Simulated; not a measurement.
# Hf3NbO: one candidate of a structure search

The task: take a trial cell of Hf3NbO to zero force and stress.

Computed with an electronic-structure code (DFT PBE, scalar-relativistic, plane waves, PAW, unless a step's input says otherwise).

1 further run of the same task is left out (set aside as unsound or not needed).

### Step 1. Starting point

The structure is hexagonal, space group P-62m (No. 189). The conventional cell has a = 4.890 Å, b = 4.890 Å, c = 4.654 Å, α = 90.00°, β = 90.00°, γ = 120.00°. Hf (site symmetry m2m) is surrounded by 1 O at 1.80 Å. Nb (site symmetry -62m) is surrounded by 2 O at 2.33 Å. Around O (site symmetry -62m) lie 3 Hf at 1.80 Å and 2 Nb at 2.33 Å.

Structure file:

```
Hf Nb O
1.0
     4.88997    0.00000    0.00000
    -2.44499    4.23484    0.00000
     0.00000    0.00000    4.65358
Hf Nb O
3 1 1
Cartesian
  1.8019 0.0000 0.0000
  -0.9010 1.5605 0.0000
  1.5440 2.6743 0.0000
  0.0000 0.0000 2.3268
  0.0000 0.0000 0.0000
```

The cell is invented: random cell by space group and Wyckoff sites (P-62m, No. 189). The dimensions are guesses.

### Step 2. Probe: one point on a coarse mesh

Input file input.yaml:

```yaml
crystal:
  lattice:
    - [4.88997087, 0.0, 0.0]
    - [-2.44498544, 4.234839, 0.0]
    - [0.0, 0.0, 4.65358142]
  atoms:
    - { symbol: Hf, position: [0.36849853, 0.0, 0.0] }
    - { symbol: Hf, position: [0.0, 0.36849853, 0.0] }
    - { symbol: Hf, position: [0.63150147, 0.63150147, 0.0] }
    - { symbol: Nb, position: [0.0, 0.0, 0.5] }
    - { symbol: O, position: [0.0, 0.0, 0.0] }
basis:
  ecutwfc: 420
kpoints:
  mp_grid: { grid: [6, 6, 4] }
hamiltonian:
  xc: pbe
scf:
  occupations: { method: gaussian, width: 0.1 }
  lower_state_search: "off"
output:
  forces: true
  stress: true
  eigenvalues: true
```

Command:

```bash
dft run input.yaml --threads 1 --pin off --max-ram 2560MiB --backend cpu --events-out ev --progress --plain --runs-dir out
```

What it wrote (excerpt; [...] marks lines left out):

```text
[...]
SCF converged after 9 iterations
Free energy (F): -52275.367351 eV
[...]
E sigma→0 (E₀):  -52275.350803 eV
Entropy (-TS):   -0.033095 eV (-6.619 meV/atom)
Fermi energy:    17.557019 eV
[...]
--- Forces (eV/Å), atoms counted from 1 ---
  atom   1  Hf     5.11407350     0.00000000     0.00000000
  atom   2  Hf    -2.55703675     4.42891756     0.00000000
  atom   3  Hf    -2.55703675    -4.42891757     0.00000000
  atom   4  Nb     0.00000000    -0.00000000     0.00000000
  atom   5  O     -0.00000000    -0.00000000     0.00000000
[...]
--- Stress (GPa, compression-positive) ---
       62.318824      -0.000000       0.000000
       -0.000000      62.318824       0.000000
        0.000000       0.000000      -3.260186
  P = ⅓ Tr σ = 40.4592 GPa (404.592 kbar)
--- Band table (eV; the first three rows and the last of 21) ---
[...]
```

It took 11 s on 1 thread of Intel Xeon at 2.70GHz, shared host; peak memory 0.42 GiB.

From the probe: pressure 40.5 GPa, largest force 5.11 eV/Å, gap on this mesh none (metal). A guess like this is first relaxed loosely on the coarse mesh.

[end of part 1 of 4]
